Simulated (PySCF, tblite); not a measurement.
# C6H9BF2Se: geometry, infrared bands and NMR shifts

Aim: predict the infrared bands and NMR shifts of C6H9BF2Se (`C=C(CB(F)F)C1C[Se]C1`).

Computed with tblite 0.8.0 and PySCF 2.14.0, with density-fitted response routines of our own, on a single molecule in the gas phase. Atoms count from 0, in the outputs and in this text.

## Step 1: Starting geometry

19 atoms, charge 0, multiplicity 1; geometry from: force field or distance geometry start.

Bonds of the start (Å): C0–C1 1.34, C1–C2 1.49, C2–B3 1.59, B3–F4 1.45, B3–F5 1.45, C1–C6 1.49, C6–C7 1.50, C7–Se8 1.95, Se8–C9 1.94, C9–C6 1.50, C0–H10 1.11, C0–H11 1.08, C2–H12 1.12, C2–H13 1.11, C6–H14 1.14, C7–H15 1.11, C7–H16 1.11, C9–H17 1.11, C9–H18 1.09.

## Step 2: Relaxing the molecule with GFN2-xTB

Job settings and geometry (Å):

```
{"job": {"kind": "relax", "xc": "GFN2-xTB", "basis": "xTB"}, "charge": 0, "multiplicity": 1}
C     -0.468400    -1.963600    -0.129000
C     -0.446300    -0.628400    -0.148200
C     -1.557500     0.121300    -0.791700
B     -2.295500     1.084400     0.237100
F     -2.074800     2.498600     0.032200
F     -2.528000     0.683700     1.606600
C      0.642800     0.181400     0.454600
C      1.936000    -0.513500     0.762600
Se     2.559800    -0.351600    -1.072900
C      1.373100     1.078400    -0.505800
H     -1.356100    -2.418400    -0.617000
H      0.285200    -2.585700     0.323000
H     -2.298000    -0.637700    -1.153000
H     -1.166400     0.662800    -1.683000
H      0.273800     0.800600     1.335400
H      2.542300     0.146200     1.426000
H      1.835700    -1.543300     1.153200
H      1.953700     1.840200     0.047500
H      0.778800     1.554100    -1.284900
```

On the command line:

```console
OMP_NUM_THREADS=1 python probes_run.py task.json out
```

One launch serves the whole session: the jobs run in the order shown.

What it wrote:

```text
step      E/eV     max force
  0    -852.11791    3.601
  1    -852.71659    2.265
  2    -852.91513    2.495
  3    -853.02014    1.130
  4    -853.08210    0.529
  5    -853.10624    0.536
  6    -853.12394    0.423
  7    -853.13965    0.357
  8    -853.15595    0.425
  9    -853.16720    0.296
 10    -853.17519    0.216
 11    -853.18188    0.209
 12    -853.18840    0.248
 13    -853.19511    0.234
 14    -853.20150    0.164
 15    -853.20714    0.175
 16    -853.21236    0.180
 17    -853.21755    0.198
 18    -853.22252    0.166
 19    -853.22697    0.173
 20    -853.23099    0.174
 21    -853.23500    0.183
 22    -853.23926    0.163
 23    -853.24352    0.173
 24    -853.24727    0.144
 25    -853.25030    0.168
 26    -853.25274    0.162
 27    -853.25482    0.111
 28    -853.25666    0.096
 29    -853.25827    0.099
 30    -853.25963    0.098
 31    -853.26085    0.091
 32    -853.26202    0.078
 33    -853.26306    0.062
 34    -853.26380    0.060
 35    -853.26427    0.057
 36    -853.26464    0.053
 37    -853.26505    0.063
 38    -853.26575    0.059
 39    -853.26629    0.067
 40    -853.26704    0.069
 41    -853.26790    0.082
 42    -853.26898    0.072
 43    -853.27012    0.078
 44    -853.27118    0.079
 45    -853.27217    0.068
 46    -853.27329    0.086
 47    -853.27457    0.092
 48    -853.27583    0.085
 49    -853.27679    0.099
 50    -853.27768    0.104
 51    -853.27865    0.087
 52    -853.28034    0.082
 53    -853.28127    0.081
 54    -853.28259    0.088
 55    -853.28368    0.090
 56    -853.28494    0.078
 57    -853.28594    0.072
 58    -853.28665    0.061
 59    -853.28717    0.069
 60    -853.28779    0.072
 61    -853.28856    0.051
 62    -853.28954    0.056
 63    -853.29007    0.073
 64    -853.29107    0.081
 65    -853.29225    0.080
 66    -853.29370    0.082
 67    -853.29483    0.067
 68    -853.29536    0.115
 69    -853.29579    0.081
 70    -853.29658    0.042
 71    -853.29724    0.055
 72    -853.29782    0.067
 73    -853.29835    0.059
 74    -853.29909    0.059
 75    -853.30017    0.056
 76    -853.30139    0.093
 77    -853.30172    0.167
 78    -853.30293    0.115
 79    -853.30386    0.057
 80    -853.30488    0.046
 81    -853.30623    0.051
 82    -853.30675    0.061
 83    -853.30761    0.093
 84    -853.30868    0.090
 85    -853.31042    0.088
 86    -853.31197    0.093
 87    -853.31336    0.100
 88    -853.30986    0.383
 89    -853.31549    0.086
 90    -853.31660    0.094
 91    -853.31830    0.344
 92    -853.32293    0.123
 93    -853.32533    0.119
 94    -853.33003    0.362
 95    -853.33473    0.107
 96    -853.33757    0.106
 97    -853.33867    0.295
 98    -853.34287    0.105
 99    -853.34491    0.079
100    -853.34831    0.097
101    -853.34922    0.077
102    -853.35021    0.072
103    -853.35233    0.067
104    -853.35342    0.078
105    -853.35432    0.064
106    -853.35520    0.068
107    -853.35579    0.067
108    -853.35630    0.059
109    -853.35698    0.063
110    -853.35789    0.063
111    -853.35882    0.054
112    -853.35954    0.064
113    -853.36037    0.081
114    -853.36123    0.073
115    -853.36287    0.066
116    -853.36355    0.059
117    -853.36437    0.064
118    -853.36549    0.064
119    -853.36683    0.074
120    -853.36797    0.079
121    -853.36919    0.099
122    -853.36938    0.166
123    -853.37143    0.114
124    -853.37248    0.069
125    -853.37462    0.087
126    -853.37592    0.059
127    -853.37738    0.056
128    -853.37815    0.056
129    -853.37862    0.063
130    -853.37905    0.074
131    -853.37956    0.045
132    -853.38002    0.057
133    -853.38045    0.058
134    -853.38088    0.057
135    -853.38142    0.053
136    -853.38199    0.057
137    -853.38254    0.062
138    -853.38302    0.065
139    -853.38335    0.044
140    -853.38370    0.034
141    -853.38397    0.034
142    -853.38412    0.028
143    -853.38429    0.024
144    -853.38440    0.025
145    -853.38451    0.029
146    -853.38462    0.028
147    -853.38475    0.027
148    -853.38488    0.027
149    -853.38505    0.034
150    -853.38532    0.039
151    -853.38577    0.057
152    -853.38644    0.075
153    -853.38725    0.074
154    -853.38804    0.048
155    -853.38862    0.039
156    -853.38897    0.045
157    -853.38925    0.049
158    -853.38947    0.050
159    -853.38967    0.029
160    -853.38980    0.033
161    -853.38993    0.033
162    -853.39005    0.027
163    -853.39019    0.026
164    -853.39037    0.024
165    -853.39050    0.025
166    -853.39061    0.023
167    -853.39069    0.020
168    -853.39079    0.020
169    -853.39089    0.023
170    -853.39102    0.026
171    -853.39114    0.023
172    -853.39127    0.024
173    -853.39137    0.022
174    -853.39145    0.029
175    -853.39152    0.030
176    -853.39159    0.033
177    -853.39169    0.028
178    -853.39184    0.029
179    -853.39203    0.034
180    -853.39227    0.046
181    -853.39259    0.056
182    -853.39304    0.070
183    -853.39369    0.073
184    -853.39448    0.092
185    -853.39521    0.065
186    -853.39423    0.329
187    -853.39610    0.039
188    -853.39645    0.048
189    -853.39702    0.060
190    -853.39750    0.128
191    -853.39784    0.063
192    -853.39818    0.040
193    -853.39844    0.061
194    -853.39872    0.060
195    -853.39908    0.038
196    -853.39922    0.189
197    -853.40004    0.067
198    -853.40040    0.059
199    -853.40078    0.139
200    -853.40111    0.028
201    -853.40126    0.029
202    -853.40151    0.069
203    -853.40161    0.031
204    -853.40174    0.028
205    -853.40198    0.035
206    -853.40210    0.026
207    -853.40218    0.027
208    -853.40232    0.026
209    -853.40239    0.047
210    -853.40248    0.014
211    -853.40252    0.019
212    -853.40258    0.023
213    -853.40262    0.017
214    -853.40266    0.011
215    -853.40268    0.011
216    -853.40270    0.012
217    -853.40271    0.008
```

The steps of the relaxation: (not every step is listed)

```tsv
step	energy from step 0 (eV)	largest force (eV/Å)
0	0.0000	3.6006
1	-0.5987	2.2655
2	-0.7972	2.4951
3	-0.9022	1.1298
4	-0.9642	0.5287
5	-0.9883	0.5358
6	-1.0060	0.4226
7	-1.0217	0.3571
8	-1.0380	0.4249
28	-1.1387	0.0962
48	-1.1579	0.0851
68	-1.1774	0.1151
88	-1.1919	0.3833
108	-1.2384	0.0590
128	-1.2602	0.0556
148	-1.2670	0.0270
168	-1.2729	0.0199
188	-1.2785	0.0484
208	-1.2844	0.0263
212	-1.2847	0.0233
213	-1.2847	0.0168
214	-1.2847	0.0110
215	-1.2848	0.0115
216	-1.2848	0.0124
217	-1.2848	0.0081
```

Distances of close pairs at the start and the end, largest changes first:

```tsv
bond	before (Å)	after (Å)	change (Å)
B3–F5	1.446	1.316	-0.129
B3–F4	1.446	1.317	-0.129
C6–H14	1.138	1.093	-0.045
Se8–C9	1.943	1.982	+0.039
C7–Se8	1.945	1.981	+0.036
C6–C7	1.500	1.536	+0.036
C0–H10	1.110	1.076	-0.034
C6–C9	1.503	1.536	+0.033
```

The final coordinates are the input of the step that follows.

## Step 3: Harmonic vibrations with GFN2-xTB

Job settings and geometry (Å):

```
{"job": {"kind": "ir", "xc": "GFN2-xTB", "basis": "xTB"}, "charge": 0, "multiplicity": 1}
C     -0.435714    -1.678772    -0.674331
C     -0.462748    -0.382292    -0.405411
C     -1.744158     0.409765    -0.428397
B     -2.226234     0.899251     0.997619
F     -3.402341     1.463324     1.181827
F     -1.511391     0.789531     2.097362
C      0.778743     0.382812    -0.032724
C      1.530992    -0.152700     1.194598
Se     3.304781     0.164422     0.370885
C      1.928523     0.304728    -1.048205
H     -1.326337    -2.223635    -0.935361
H      0.474843    -2.252180    -0.644155
H     -2.539167    -0.179562    -0.891516
H     -1.611506     1.287683    -1.070041
H      0.521539     1.430755     0.139920
H      1.365063     0.395025     2.118958
H      1.382993    -1.218283     1.359126
H      2.047004     1.174392    -1.691340
H      1.915311    -0.605013    -1.646278
```

What it wrote:

```text
mode    cm-1     km/mol
  1      17.9      0.49
  2      36.9      1.11
  3      45.3      1.73
  4      60.5      0.72
  5     116.6      1.43
  6     212.9      0.23
  7     232.3      2.49
  8     277.3      1.71
  9     344.2      2.81
 10     391.9     28.06
 11     418.3      5.18
 12     453.7     19.39
 13     515.7      2.73
 14     571.9      7.47
 15     622.1     14.57
 16     653.8      4.82
 17     703.6      0.86
 18     773.1      2.71
 19     784.7      0.39
 20     806.2     54.22
 21     836.4     46.76
 22     884.4      2.33
 23     903.4     20.02
 24     956.8      2.69
 25     994.0      0.26
 26    1027.3      8.84
 27    1078.0      2.63
 28    1084.2      1.52
 29    1119.1      3.21
 30    1140.6     25.71
 31    1153.7     18.76
 32    1201.9     91.82
 33    1221.6      4.76
 34    1267.4    270.07
 35    1273.8    107.82
 36    1294.6    434.35
 37    1339.2     14.70
 38    1410.1      4.74
 39    1430.6      0.30
 40    1437.6     11.07
 41    1444.4      6.27
 42    1715.5     17.86
 43    2934.3     10.71
 44    2958.8     17.11
 45    2980.4     18.60
 46    2987.3     11.74
 47    2991.4      3.27
 48    2995.7     42.11
 49    3007.1     19.35
 50    3110.6     12.38
 51    3132.8     44.46
```

Which atoms move in the most intense modes:

```tsv
cm⁻¹	km/mol	atoms
806	54.2	C2 22 %, H13 16 %, B3 13 %, H12 11 %
836	46.8	C2 13 %, C9 12 %, C7 11 %, H17 11 %
1202	91.8	H12 32 %, B3 25 %, H13 17 %, F4 12 %
1267	270.1	B3 44 %, H14 23 %, F5 12 %
1274	107.8	H14 48 %, B3 19 %, C6 11 %
1295	434.4	B3 55 %, H12 12 %, F4 11 %
2996	42.1	H17 53 %, H16 36 %
3133	44.5	H10 50 %, H11 40 %
```

## Step 4: Nuclear shieldings: PBE0/pcSseg-1

The job, as its differences from that of step 3:

```diff
@@ -1,2 +1,2 @@
-{"job": {"kind": "ir", "xc": "GFN2-xTB", "basis": "xTB"}, "charge": 0, "multiplicity": 1}
+{"job": {"kind": "nmr", "xc": "PBE0", "basis": "pcSseg-1"}, "charge": 0, "multiplicity": 1}
 C     -0.435714    -1.678772    -0.674331
```

Level: GIAO PBE0/pcSseg-1 NMR shielding, non-relativistic, gas phase.

What it wrote:

```text
coarse grid: 76440 points
cycle   1  E = -2859.0488711587  dE =  2.564e-01  |g| = 9.245e-01  |ddm| = 4.135e+00
cycle   2  E = -2859.0084788141  dE =  4.039e-02  |g| = 9.609e-01  |ddm| = 9.684e-01
cycle   3  E = -2859.1350401834  dE = -1.266e-01  |g| = 1.799e-01  |ddm| = 6.195e-01
cycle   4  E = -2859.1398275791  dE = -4.787e-03  |g| = 4.759e-02  |ddm| = 1.443e-01
cycle   5  E = -2859.1402867842  dE = -4.592e-04  |g| = 1.558e-02  |ddm| = 5.042e-02
cycle   6  E = -2859.1403397814  dE = -5.300e-05  |g| = 4.096e-03  |ddm| = 1.565e-02
cycle   7  E = -2859.1403435916  dE = -3.810e-06  |g| = 1.167e-03  |ddm| = 4.192e-03
final grid: 163088 points
cycle   8  E = -2859.1403285212  dE =  3.869e-07  |g| = 1.789e-03  |ddm| = 3.707e-03
cycle   9  E = -2859.1403268805  dE =  1.641e-06  |g| = 3.084e-03  |ddm| = 4.435e-03
cycle  10  E = -2859.1403293071  dE = -2.427e-06  |g| = 2.122e-04  |ddm| = 2.925e-03
cycle  11  E = -2859.1403293190  dE = -1.190e-08  |g| = 2.742e-05  |ddm| = 2.416e-04
cycle  12  E = -2859.1403293191  dE = -1.355e-10  |g| = 8.989e-06  |ddm| = 2.894e-05
converged SCF energy = -2859.1403293191

GIAO shielding tensors (ppm)
atom      isotropic    diamagn.    paramagn.     s11        s22        s33       span
  0 C       66.655     253.616    -186.960    -46.765     86.523    160.208    206.973
  1 C       24.641     261.761    -237.120    -97.929     18.174    153.678    251.607
  2 C      157.557     252.524     -94.967    133.881    153.255    185.534     51.653
  3 B       72.628     192.604    -119.976     47.885     81.356     88.643     40.757
  4 F      236.186     463.793    -227.607     57.541    289.685    361.333    303.792
  5 F      236.253     471.493    -235.240     58.809    281.858    368.094    309.285
  6 C      138.790     243.149    -104.359    112.750    139.650    163.969     51.219
  7 C      149.426     245.440     -96.014    131.480    135.799    180.999     49.519
  8 Se    1667.977    2999.773   -1331.797    880.511   1651.897   2471.522   1591.011
  9 C      151.158     246.224     -95.066    133.535    138.365    181.574     48.039
 10 H       26.143      31.466      -5.323     23.511     24.805     30.113      6.602
 11 H       25.968      32.452      -6.484     22.666     24.297     30.941      8.275
 12 H       29.642      30.421      -0.779     24.950     29.269     34.707      9.757
 13 H       29.698      30.437      -0.739     25.757     29.213     34.123      8.366
 14 H       28.245      32.784      -4.538     25.032     26.583     33.122      8.090
 15 H       28.417      29.545      -1.128     24.030     26.864     34.356     10.326
 16 H       28.117      30.496      -2.378     24.640     27.433     32.279      7.639
 17 H       28.677      29.452      -0.775     24.682     26.139     35.210     10.528
 18 H       28.199      30.346      -2.147     24.836     27.026     32.735      7.899
```

Wall time 2.3 min (1 thread of Intel Xeon at 2.50GHz, shared host); peak memory 1 GiB.

Shifts follow as δ = σ(reference) − σ, with reference shieldings (ppm) from runs at the same level and on the same kind of geometry: ¹H TMS 31.72, ¹³C TMS 186.9, ¹⁹F CFCl3 170.9, ¹¹B BF3·OEt2 100.1, ⁷⁷Se Me2Se 1758. The references are single molecules in the gas phase, so shifts against H2O, NH3, PH3, H3PO4 or CFCl3 are not on the usual liquid scales and can be off by tens of ppm. Atoms listed in one row are averaged.

```tsv
atoms	environment	σ (ppm)	δ (ppm)
C1	fully substituted alkene carbon	24.6	162.3
C0	terminal =CH2 carbon	66.7	120.3
C6	allylic sp3 CH	138.8	48.1
C7, C9	sp3 CH2 bonded to Se	150.3	36.6
C2	allylic sp3 CH2 bonded to B	157.6	29.4
H11	hydrogen on a terminal =CH2 carbon	25.97	5.75
H10	hydrogen on a terminal =CH2 carbon	26.14	5.57
H16, H18	hydrogen on an sp3 CH2 bonded to Se	28.16	3.56
H14	hydrogen on an allylic sp3 CH	28.25	3.47
H15, H17	hydrogen on an sp3 CH2 bonded to Se	28.55	3.17
H12, H13	hydrogen on an allylic sp3 CH2 bonded to B	29.67	2.05
B3	boron bonded to C, 2 F	72.6	27.4
F4, F5	fluorine bonded to B	236.2	-65.3
Se8	selenium bonded to 2 C, in a 4-membered ring	1668	90
```

Charges from the same density, by scheme (e):

```tsv
atoms	Mulliken	IAO	Hirshfeld	ESP fit
C0	-0.05	-0.34	-0.11	-0.77
C1	-0.32	0.03	0.01	0.78
C2	-0.38	-0.46	-0.15	-0.87
B3	0.77	0.74	0.33	0.90
F4, F5	-0.28	-0.31	-0.13	-0.33
C6	-0.29	-0.11	-0.03	-0.87
C7, C9	-0.13	-0.35	-0.08	-0.08
Se8	-0.17	0.07	0.00	-0.14
```

Mayer bond orders: C0–C1 2.00, C1–C2 1.02, C2–B3 0.97, B3–F4 1.13, B3–F5 1.12, C1–C6 0.94, C6–C7 0.97, C7–Se8 1.01, Se8–C9 1.01, C9–C6 0.97.

Ring of atoms C6, C7, Se8, C9: NICS(0) -2.2, NICS(1) 0.3, NICS(1)zz 8.2 ppm (means of both faces).

## Step 5: Outcome

| quantity | value |
| --- | --- |
| strongest single infrared mode (GFN2-xTB) | 1295 cm⁻¹, 434 km/mol |
| zero-point energy (GFN2-xTB) | 87.7 kcal/mol |
| ¹³C shifts against TMS (PBE0/pcSseg-1, means over atoms taken as alike) | 162.3, 120.3, 48.1, 36.6, 29.4 ppm |
| ¹H shifts against TMS (PBE0/pcSseg-1, means over atoms taken as alike) | 5.75, 5.57, 3.56, 3.47, 3.17, 2.05 ppm |
| ¹¹B shifts against BF3·OEt2 (PBE0/pcSseg-1) | 27.4 ppm |
| ¹⁹F shifts against CFCl3 (PBE0/pcSseg-1, means over atoms taken as alike) | -65.3 ppm |
| ⁷⁷Se shifts against Me2Se (PBE0/pcSseg-1) | 90 ppm |

**Reading.** The optimisation took 217 steps and gained 1.285 eV; among the close pairs (by a distance rule), B3–F5 changed most, from 1.446 to 1.316 Å. No mode is imaginary among the 51: a minimum at this level. The strongest single mode, at 1295 cm⁻¹, moves mainly B3. GFN2-xTB is a fitted tight-binding method: band positions and strengths are rough. Its intensities can rank the bands wrongly. The most deshielded carbon is C1 (fully substituted alkene carbon), at 162.3 ppm: an sp2 carbon of a C=C bond. At PBE0/pcSseg-1: The widest tensor belongs to Se8: span 1591 ppm, with a paramagnetic part of -1332 ppm. Spin-orbit coupling is left out, which matters for shieldings and couplings at and beside the heavy atoms.
